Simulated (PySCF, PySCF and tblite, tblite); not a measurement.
# C4H9NSe: a scan of pyramidal angle, part 3 of 4

PySCF and tblite. Atoms count from 0. The steps go on from the part before.

### Step 14. Couplings, coordinate held at 40.2: B3LYP/pcseg-1+pcJ-1

What the job is given:

```
{"job": {"kind": "j", "xc": "B3LYP", "basis": {"default": "pcseg-1", "H": "pcJ-1", "N": "pcJ-1"}, "nuclei": ["H", "N"], "every": 2, "pop": false}, "charge": 0, "multiplicity": 1}
C      1.330902     0.197210     0.082262
C      1.055964    -1.292537    -0.025540
Se    -0.493764    -1.633995    -1.185517
C     -1.618232    -0.367212    -0.188208
C     -0.927271     0.978751    -0.056372
N      0.254715     0.880811     0.801958
H      1.479795     0.615888    -0.927778
H      2.255091     0.338356     0.652059
H      0.828152    -1.709481     0.956299
H      1.904628    -1.817493    -0.463501
H     -2.556898    -0.275381    -0.734031
H     -1.802669    -0.798014     0.796738
H     -0.675222     1.360849    -1.060496
H     -1.623617     1.680854     0.413678
H      0.581947     1.841686     0.888516
```

Standard output:

```text
coarse grid: 55424 points
cycle   1  E = -2613.8531069339  dE = -3.632e-01  |g| = 3.492e-01  |ddm| = 3.453e+00
cycle   2  E = -2613.8398662280  dE =  1.324e-02  |g| = 4.399e-01  |ddm| = 8.891e-01
cycle   3  E = -2613.8841061418  dE = -4.424e-02  |g| = 7.040e-02  |ddm| = 5.089e-01
cycle   4  E = -2613.8852974844  dE = -1.191e-03  |g| = 1.755e-02  |ddm| = 1.149e-01
cycle   5  E = -2613.8853821795  dE = -8.470e-05  |g| = 5.451e-03  |ddm| = 3.574e-02
cycle   6  E = -2613.8853892431  dE = -7.064e-06  |g| = 1.634e-03  |ddm| = 8.798e-03
final grid: 117248 points
cycle   7  E = -2613.8853304310  dE =  6.292e-07  |g| = 2.417e-03  |ddm| = 4.493e-03
cycle   8  E = -2613.8853286317  dE =  1.799e-06  |g| = 3.673e-03  |ddm| = 5.431e-03
cycle   9  E = -2613.8853318119  dE = -3.180e-06  |g| = 1.776e-04  |ddm| = 3.282e-03
cycle  10  E = -2613.8853318200  dE = -8.088e-09  |g| = 2.460e-05  |ddm| = 2.172e-04
cycle  11  E = -2613.8853318201  dE = -1.492e-10  |g| = 5.049e-06  |ddm| = 2.770e-05
converged SCF energy = -2613.8853318201

Indirect spin-spin couplings (Hz)
  i      j    bonds     total        FC       PSO       DSO        SD
  5 N    6 H    2      0.412     0.493    -0.151     0.036     0.034
  5 N    7 H    2     -2.335    -2.264    -0.105     0.011     0.023
  5 N    8 H    3     -1.812    -1.745     0.043    -0.114     0.004
  5 N    9 H    3     -5.902    -5.981    -0.053     0.145    -0.012
  5 N   10 H    3     -5.907    -5.986    -0.053     0.145    -0.012
  5 N   11 H    3     -1.827    -1.760     0.043    -0.114     0.004
  5 N   12 H    2      0.418     0.499    -0.151     0.036     0.034
  5 N   13 H    2     -2.336    -2.266    -0.105     0.011     0.023
  5 N   14 H    1    -61.360   -57.884    -2.949    -0.392    -0.135
  6 H    7 H    2    -12.007   -11.885     1.515    -1.637         -
  6 H    8 H    3     11.826    12.407     1.743    -2.324         -
  6 H    9 H    3      2.094     1.617     0.250     0.228         -
  6 H   10 H    5     -0.423     0.031     0.671    -1.125         -
  6 H   11 H    5     -0.588    -0.137     0.977    -1.429         -
  6 H   12 H    4      1.219     0.078    -1.597     2.737         -
  6 H   13 H    4     -0.622    -0.402     1.079    -1.299         -
  6 H   14 H    3      1.739     1.532     0.285    -0.078         -
  7 H    8 H    3      2.721     2.412     0.322    -0.013         -
  7 H    9 H    3      5.217     4.832     0.161     0.225         -
  7 H   10 H    5      0.317     0.965     1.191    -1.838         -
  7 H   11 H    5     -0.226    -0.005     0.848    -1.069         -
  7 H   12 H    4     -0.623    -0.402     1.079    -1.300         -
  7 H   13 H    4      0.319     0.581     1.493    -1.755         -
  7 H   14 H    3      5.177     4.974     0.015     0.188         -
  8 H    9 H    2    -11.945   -12.458     1.917    -1.405         -
  8 H   10 H    4     -1.320    -0.477     0.821    -1.664         -
  8 H   11 H    4      0.978     0.050    -0.964     1.892         -
  8 H   12 H    5     -0.589    -0.137     0.977    -1.429         -
  8 H   13 H    5     -0.228    -0.006     0.849    -1.071         -
  9 H   10 H    4      0.432     1.959     1.055    -2.582         -
  9 H   11 H    4     -1.318    -0.476     0.821    -1.664         -
  9 H   12 H    5     -0.421     0.032     0.669    -1.122         -
  9 H   13 H    5      0.318     0.966     1.190    -1.838         -
  9 H   14 H    4      1.450     1.699     1.567    -1.817         -
 10 H   11 H    2    -11.965   -12.478     1.917    -1.403         -
 10 H   12 H    3      2.078     1.603     0.253     0.222         -
 10 H   13 H    3      5.232     4.846     0.160     0.226         -
 10 H   14 H    4      1.457     1.707     1.568    -1.818         -
 11 H   12 H    3     11.808    12.389     1.744    -2.324         -
 11 H   13 H    3      2.707     2.399     0.323    -0.015         -
 12 H   13 H    2    -11.980   -11.858     1.516    -1.638         -
 12 H   14 H    3      1.731     1.525     0.287    -0.080         -
 13 H   14 H    3      5.181     4.979     0.015     0.188         -
```

Wall time 42 s (1 thread of Arm Neoverse V1, shared host); peak memory 1 GiB.

Key values: HOMO -5.69 eV, LUMO 0.40 eV; dipole 1.88 D.

### Step 15. Couplings, coordinate held at -0.3: B3LYP/pcseg-1+pcJ-1

What the job is given:

```
{"job": {"kind": "j", "xc": "B3LYP", "basis": {"default": "pcseg-1", "H": "pcJ-1", "N": "pcJ-1"}, "nuclei": ["H", "N"], "every": 2, "pop": false}, "charge": 0, "multiplicity": 1}
C      1.377521     0.226202    -0.000716
C      1.086306    -1.275791    -0.009582
Se    -0.505033    -1.654289    -1.108728
C     -1.633210    -0.336209    -0.174569
C     -0.937381     1.025850    -0.141236
N      0.304884     0.982964     0.563008
H      1.556904     0.550519    -1.039299
H      2.287165     0.409323     0.576556
H      0.880820    -1.641449     0.998335
H      1.910275    -1.840476    -0.445448
H     -2.576779    -0.289961    -0.717874
H     -1.807232    -0.712492     0.835329
H     -0.765529     1.352666    -1.180271
H     -1.597469     1.751253     0.340617
H      0.418405     1.463353     1.429565
```

Standard output:

```text
coarse grid: 55424 points
cycle   1  E = -2613.8464421044  dE = -3.206e-01  |g| = 3.667e-01  |ddm| = 3.471e+00
cycle   2  E = -2613.8287758771  dE =  1.767e-02  |g| = 4.792e-01  |ddm| = 9.423e-01
cycle   3  E = -2613.8804089053  dE = -5.163e-02  |g| = 5.927e-02  |ddm| = 5.770e-01
cycle   4  E = -2613.8813015688  dE = -8.927e-04  |g| = 1.785e-02  |ddm| = 1.206e-01
cycle   5  E = -2613.8813927518  dE = -9.118e-05  |g| = 5.340e-03  |ddm| = 3.806e-02
cycle   6  E = -2613.8813996434  dE = -6.892e-06  |g| = 1.754e-03  |ddm| = 8.952e-03
final grid: 117248 points
cycle   7  E = -2613.8813305450  dE =  9.504e-07  |g| = 2.709e-03  |ddm| = 4.816e-03
cycle   8  E = -2613.8813279037  dE =  2.641e-06  |g| = 4.258e-03  |ddm| = 6.412e-03
cycle   9  E = -2613.8813323302  dE = -4.427e-06  |g| = 1.080e-04  |ddm| = 3.931e-03
cycle  10  E = -2613.8813323333  dE = -3.083e-09  |g| = 2.198e-05  |ddm| = 1.570e-04
cycle  11  E = -2613.8813323334  dE = -1.182e-10  |g| = 5.011e-06  |ddm| = 2.685e-05
converged SCF energy = -2613.8813323334

Indirect spin-spin couplings (Hz)
  i      j    bonds     total        FC       PSO       DSO        SD
  5 N    6 H    2     -0.428    -0.300    -0.140    -0.009     0.021
  5 N    7 H    2      0.655     0.784    -0.142     0.014    -0.001
  5 N    8 H    3     -1.229    -1.154     0.035    -0.078    -0.031
  5 N    9 H    3     -4.942    -5.055    -0.027     0.146    -0.006
  5 N   10 H    3     -4.944    -5.057    -0.027     0.146    -0.006
  5 N   11 H    3     -1.228    -1.153     0.035    -0.078    -0.031
  5 N   12 H    2     -0.424    -0.296    -0.140    -0.009     0.021
  5 N   13 H    2      0.655     0.784    -0.142     0.014    -0.001
  5 N   14 H    1   -106.056  -102.108    -2.969    -0.473    -0.506
  6 H    7 H    2    -14.539   -14.386     1.513    -1.666         -
  6 H    8 H    3     11.936    12.503     1.751    -2.317         -
  6 H    9 H    3      2.260     1.712     0.205     0.343         -
  6 H   10 H    5     -0.573    -0.077     0.681    -1.176         -
  6 H   11 H    5     -0.591    -0.109     0.978    -1.460         -
  6 H   12 H    4      1.391     0.455    -1.275     2.212         -
  6 H   13 H    4     -0.275    -0.045     1.156    -1.386         -
  6 H   14 H    3      4.426     4.510     2.701    -2.786         -
  7 H    8 H    3      3.200     2.869     0.315     0.016         -
  7 H    9 H    3      3.614     3.280     0.257     0.077         -
  7 H   10 H    5      0.494     1.141     1.174    -1.821         -
  7 H   11 H    5     -0.235    -0.014     0.807    -1.028         -
  7 H   12 H    4     -0.276    -0.045     1.156    -1.386         -
  7 H   14 H    3      8.105     7.813     0.161     0.132         -
  8 H    9 H    2    -11.303   -11.822     1.919    -1.401         -
  8 H   10 H    4     -1.408    -0.545     0.808    -1.671         -
  8 H   11 H    4      0.979     0.111    -0.890     1.758         -
  8 H   12 H    5     -0.591    -0.108     0.977    -1.460         -
  8 H   13 H    5     -0.235    -0.014     0.807    -1.028         -
  9 H   10 H    4     -0.470     1.076     1.026    -2.572         -
  9 H   11 H    4     -1.407    -0.544     0.808    -1.671         -
  9 H   12 H    5     -0.573    -0.077     0.681    -1.176         -
  9 H   13 H    5      0.492     1.139     1.174    -1.821         -
 10 H   11 H    2    -11.314   -11.833     1.919    -1.400         -
 10 H   12 H    3      2.265     1.715     0.205     0.344         -
 10 H   13 H    3      3.618     3.283     0.257     0.078         -
 11 H   12 H    3     11.937    12.503     1.751    -2.318         -
 11 H   13 H    3      3.201     2.869     0.314     0.018         -
 12 H   13 H    2    -14.536   -14.383     1.513    -1.666         -
 12 H   14 H    3      4.429     4.513     2.702    -2.786         -
 13 H   14 H    3      8.105     7.812     0.162     0.131         -
```

Wall time 42 s (1 thread of Arm Neoverse V1, shared host); peak memory 1 GiB.

Key values: HOMO -5.45 eV, LUMO 0.52 eV; dipole 2.28 D.

### Step 16. Couplings, coordinate held at -39.9: B3LYP/pcseg-1+pcJ-1

What the job is given:

```
{"job": {"kind": "j", "xc": "B3LYP", "basis": {"default": "pcseg-1", "H": "pcJ-1", "N": "pcJ-1"}, "nuclei": ["H", "N"], "every": 2, "pop": false}, "charge": 0, "multiplicity": 1}
C      1.373208     0.277336    -0.047883
C      1.079941    -1.215928     0.030274
Se    -0.519086    -1.686620    -1.018837
C     -1.593393    -0.294063    -0.132603
C     -0.896348     1.059909    -0.185788
N      0.366940     1.157248     0.541513
H      1.508515     0.574263    -1.092518
H      2.314815     0.473161     0.478407
H      0.900513    -1.530965     1.062277
H      1.906344    -1.795023    -0.381473
H     -2.550145    -0.257551    -0.653416
H     -1.758489    -0.613818     0.900372
H     -0.706856     1.338792    -1.226983
H     -1.568752     1.812234     0.242804
H      0.166002     0.733416     1.448992
```

Standard output:

```text
coarse grid: 55424 points
cycle   1  E = -2613.8511904599  dE = -3.697e-01  |g| = 3.482e-01  |ddm| = 3.435e+00
cycle   2  E = -2613.8461932388  dE =  4.997e-03  |g| = 3.990e-01  |ddm| = 8.584e-01
cycle   3  E = -2613.8822496727  dE = -3.606e-02  |g| = 7.268e-02  |ddm| = 4.617e-01
cycle   4  E = -2613.8834310838  dE = -1.181e-03  |g| = 1.550e-02  |ddm| = 1.060e-01
cycle   5  E = -2613.8834913489  dE = -6.027e-05  |g| = 4.930e-03  |ddm| = 3.049e-02
cycle   6  E = -2613.8834975053  dE = -6.156e-06  |g| = 1.125e-03  |ddm| = 8.478e-03
final grid: 117248 points
cycle   7  E = -2613.8834964909  dE =  1.301e-07  |g| = 1.471e-03  |ddm| = 3.955e-03
cycle   8  E = -2613.8834959497  dE =  5.412e-07  |g| = 2.077e-03  |ddm| = 3.728e-03
cycle   9  E = -2613.8834970414  dE = -1.092e-06  |g| = 1.947e-04  |ddm| = 2.141e-03
cycle  10  E = -2613.8834970505  dE = -9.051e-09  |g| = 1.895e-05  |ddm| = 1.961e-04
cycle  11  E = -2613.8834970506  dE = -8.868e-11  |g| = 3.551e-06  |ddm| = 2.293e-05
converged SCF energy = -2613.8834970506

Indirect spin-spin couplings (Hz)
  i      j    bonds     total        FC       PSO       DSO        SD
  5 N    6 H    2     -2.075    -1.911    -0.143    -0.013    -0.007
  5 N    7 H    2     -4.266    -4.228    -0.069     0.003     0.029
  5 N    8 H    3     -1.027    -0.937    -0.063    -0.042     0.015
  5 N    9 H    3     -1.160    -1.280    -0.015     0.155    -0.019
  5 N   10 H    3     -1.162    -1.283    -0.015     0.154    -0.019
  5 N   11 H    3     -1.024    -0.935    -0.063    -0.042     0.015
  5 N   12 H    2     -2.078    -1.915    -0.143    -0.013    -0.007
  5 N   13 H    2     -4.255    -4.217    -0.069     0.003     0.029
  5 N   14 H    1    -58.560   -54.976    -3.024    -0.431    -0.129
  6 H    7 H    2    -15.304   -15.170     1.502    -1.636         -
  6 H    8 H    3     12.442    13.045     1.730    -2.332         -
  6 H    9 H    3      2.707     2.218     0.243     0.246         -
  6 H   10 H    5     -0.410     0.049     0.671    -1.130         -
  6 H   11 H    5     -0.546    -0.078     0.969    -1.437         -
  6 H   12 H    4      0.676    -0.374    -1.467     2.517         -
  6 H   13 H    4     -0.339    -0.124     1.144    -1.359         -
  6 H   14 H    3     13.714    13.945     2.910    -3.141         -
  7 H    8 H    3      2.912     2.604     0.310    -0.002         -
  7 H    9 H    3      4.051     3.670     0.183     0.197         -
  7 H   10 H    5      0.762     1.406     1.178    -1.822         -
  7 H   11 H    5     -0.216     0.008     0.821    -1.046         -
  7 H   12 H    4     -0.340    -0.125     1.144    -1.358         -
  7 H   13 H    4     -0.260    -0.014     1.508    -1.754         -
  7 H   14 H    3      1.646     1.452     0.530    -0.336         -
  8 H    9 H    2    -12.502   -13.063     1.881    -1.320         -
  8 H   10 H    4     -1.337    -0.489     0.821    -1.669         -
  8 H   11 H    4      0.867    -0.021    -0.903     1.791         -
  8 H   12 H    5     -0.546    -0.077     0.969    -1.438         -
  8 H   13 H    5     -0.216     0.008     0.821    -1.045         -
  8 H   14 H    4      0.573    -0.382    -1.718     2.672         -
  9 H   10 H    4      0.203     1.734     1.042    -2.573         -
  9 H   11 H    4     -1.337    -0.489     0.821    -1.669         -
  9 H   12 H    5     -0.411     0.049     0.672    -1.132         -
  9 H   13 H    5      0.761     1.405     1.179    -1.822         -
  9 H   14 H    4     -0.916    -0.640     0.987    -1.264         -
 10 H   11 H    2    -12.462   -13.021     1.883    -1.324         -
 10 H   12 H    3      2.711     2.221     0.242     0.248         -
 10 H   13 H    3      4.049     3.668     0.183     0.197         -
 10 H   14 H    4     -0.916    -0.640     0.988    -1.264         -
 11 H   12 H    3     12.443    13.046     1.730    -2.332         -
 11 H   13 H    3      2.921     2.612     0.309     0.000         -
 11 H   14 H    4      0.574    -0.381    -1.716     2.671         -
 12 H   13 H    2    -15.318   -15.184     1.502    -1.635         -
 12 H   14 H    3     13.723    13.954     2.910    -3.141         -
 13 H   14 H    3      1.648     1.454     0.531    -0.337         -
```

Wall time 43 s (1 thread of Arm Neoverse V1, shared host); peak memory 0.93 GiB.

This run: HOMO -5.73 eV, LUMO 0.23 eV; dipole 1.01 D.

(Continued in part 4 of 4.)
